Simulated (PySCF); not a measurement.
**GeH2Cl2O (SMILES [OH][GeH]([Cl])[Cl]): MP2/ANO-RCC-VDZ (sfX2C)**

What is the vertical singlet–triplet gap of GeH2Cl2O at MP2/ANO-RCC-VDZ (sfX2C)? The job is set up through a Python script.

The results are computed with PySCF 2.14.0.

**1. The structure to begin with**

GeH2Cl2O: 6 atoms, total charge 0, spin state singlet. SMILES: `[OH][GeH]([Cl])[Cl]`. The coordinates come from a PBE0-D4/def2-TZVP relaxation. This is one conformer, not always the lowest.

Bond lengths: O1–Ge2 1.752 Å, Ge2–Cl3 2.137 Å, Ge2–Cl4 2.137 Å, O1–H5 0.961 Å, Ge2–H6 1.521 Å. Angles: O1–Ge2–Cl3 109.7°, O1–Ge2–Cl4 109.7°, Cl3–Ge2–Cl4 106.8°, O1–Ge2–H6 108.2°, Cl3–Ge2–H6 111.2°, Cl4–Ge2–H6 111.3°, Ge2–O1–H5 113.6°.

**2. A single-point energy at MP2/ANO-RCC-VDZ (sfX2C)**

job.py reads:

```python
# [OH][GeH]([Cl])[Cl]
from pyscf import gto, mp

mol = gto.M(
    atom='''
O   -0.161000   1.291000  -0.614200
Ge  -0.065400  -0.148800   0.378900
Cl   1.948500  -0.862600   0.421700
Cl  -1.252400  -1.700600  -0.487400
H    0.126400   1.152000  -1.521000
H   -0.554000   0.204900   1.775700
''',
    max_memory=1860,
    charge=0,
    verbose=3,
    basis='ano-rcc-vdz',
    spin=0,
)

mf = mol.RHF()
mf = mf.sfx2c1e()
mf.conv_tol = 1e-10
mf.kernel()
if not mf.converged:
    mf = mf.newton().run(mf.mo_coeff, mf.mo_occ)

pt = mp.MP2(mf, frozen=20).run()
e_tot = pt.e_tot
print('E(%s) = %.9f' % ('MP2', e_tot))
```

Run with:

```bash
$ OMP_NUM_THREADS=1 python job.py
```

Standard output:

```text
converged SCF energy = -3095.04521540671
E(RMP2) = -3095.31139918505  E_corr = -0.266183778345611
E(SCS-RMP2) = -3095.30615921549  E_corr = -0.260943808788796
E(MP2) = -3095.311399185
```

Wall time 7.5 s (1 thread of Arm Neoverse V1, shared host); peak memory 0.17 GiB.

**3. The triplet, same level**

input.py reads:

```python
from pyscf import gto, scf, mp

mol = gto.M(
    atom='''
O   -0.161000   1.291000  -0.614200
Ge  -0.065400  -0.148800   0.378900
Cl   1.948500  -0.862600   0.421700
Cl  -1.252400  -1.700600  -0.487400
H    0.126400   1.152000  -1.521000
H   -0.554000   0.204900   1.775700
''',
    max_memory=1860,
    charge=0,
    basis='ano-rcc-vdz',
    verbose=4,
    spin=2,
)

mf = scf.UHF(mol)
mf = mf.x2c()
mf.conv_tol = 1e-10
mf.kernel()
if not mf.converged:
    mf = mf.newton().run(mf.mo_coeff, mf.mo_occ)

pt = mp.MP2(mf, frozen=20).run()
etot = pt.e_tot
print(f'total energy: {etot:.8f} hartree')
```

Run with:

```bash
$ OMP_NUM_THREADS=1 python input.py
```

Standard output:

```text
PySCF version 2.14.0

[INPUT] num. atoms = 6
[INPUT] num. electrons = 76
[INPUT] charge = 0
[INPUT] spin (= nelec alpha-beta = 2S) = 2
[INPUT] symmetry False subgroup None
[INPUT] Mole.unit = angstrom
[INPUT] Symbol           X                Y                Z      unit          X                Y                Z       unit  Magmom
[INPUT]  1 O     -0.161000000000   1.291000000000  -0.614200000000 AA   -0.304245906055   2.439636426813  -1.160669785708 Bohr   0.0
[INPUT]  2 Ge    -0.065400000000  -0.148800000000   0.378900000000 AA   -0.123588088547  -0.281191247335   0.716017228598 Bohr   0.0
[INPUT]  3 Cl     1.948500000000  -0.862600000000   0.421700000000 AA    3.682131353715  -1.630077755050   0.796897506729 Bohr   0.0
[INPUT]  4 Cl    -1.252400000000  -1.700600000000  -0.487400000000 AA   -2.366692998405  -3.213668247435  -0.921052513113 Bohr   0.0
[INPUT]  5 H      0.126400000000   1.152000000000  -1.521000000000 AA    0.238861382145   2.176964495499  -2.874273435463 Bohr   0.0
[INPUT]  6 H     -0.554000000000   0.204900000000   1.775700000000 AA   -1.046908273009   0.387204882923   3.355586679390 Bohr   0.0

nuclear repulsion = 472.386035667109
number of shells = 11
number of NR pGTOs = 289
number of NR cGTOs = 61
basis = ano-rcc-vdz
ecp = {}

[... 24 lines left out ...]
WARN: HOMO 0.0201010002539941 >= LUMO -0.39512993523004
[... 5 lines left out ...]
WARN: HOMO -0.211354644818793 >= LUMO -0.279733409784722
[... 5 lines left out ...]
WARN: HOMO -0.211833889386315 >= LUMO -0.243220723635401
[... 5 lines left out ...]
WARN: HOMO -0.210009554768725 >= LUMO -0.216306972272965
[... 150 lines left out ...]
converged SCF energy = -3094.77848540757  <S^2> = 2.0550232  2S+1 = 3.0364606
[... 1 line left out ...]
******** <class 'pyscf.mp.ump2.UMP2'> ********
nocc = (np.int64(19), np.int64(17)), nmo = (41, 41)
frozen orbitals 20
E(UMP2) = -3095.05389026552  E_corr = -0.275404857949398
E(SCS-UMP2) = -3095.04379630744  E_corr = -0.265310899876586
E_corr(same-spin) = -0.0752018419184904
E_corr(oppo-spin) = -0.200203016030907
total energy: -3095.05389027 hartree
```

Run time: 8.4 s. Hardware: 1 thread of Arm Neoverse V1, shared host; peak memory 0.18 GiB.

**4. What came out**

Level: MP2/ANO-RCC-VDZ (sfX2C), 20 core orbitals frozen.

| quantity | value |
| --- | --- |
| singlet: total energy | -3095.31140 Eh |
| singlet: dipole moment (Hartree–Fock density) | 0.91 D |
| singlet: HOMO energy (Hartree–Fock orbitals) | -13.10 eV |
| singlet: LUMO energy (Hartree–Fock orbitals) | 1.55 eV |
| singlet: HOMO–LUMO gap (Hartree–Fock orbitals) | 14.65 eV |
| singlet: correlation energy (20 core orbitals frozen) | -266.2 mEh |
| triplet: total energy | -3095.05389 Eh |
| triplet: dipole moment (Hartree–Fock density) | 0.34 D |
| triplet: HOMO energy (Hartree–Fock orbitals) (highest over α and β) | -6.00 eV |
| triplet: LUMO energy (Hartree–Fock orbitals) (lowest over α and β) | -5.48 eV |
| triplet: correlation energy (20 core orbitals frozen) | -275.4 mEh |
| triplet: ⟨S²⟩ of the reference determinant | 2.055 |
| vertical energy of the triplet above the singlet | 7.007 eV |

At this shape the triplet lies 7.01 eV (162 kcal/mol) above the singlet.
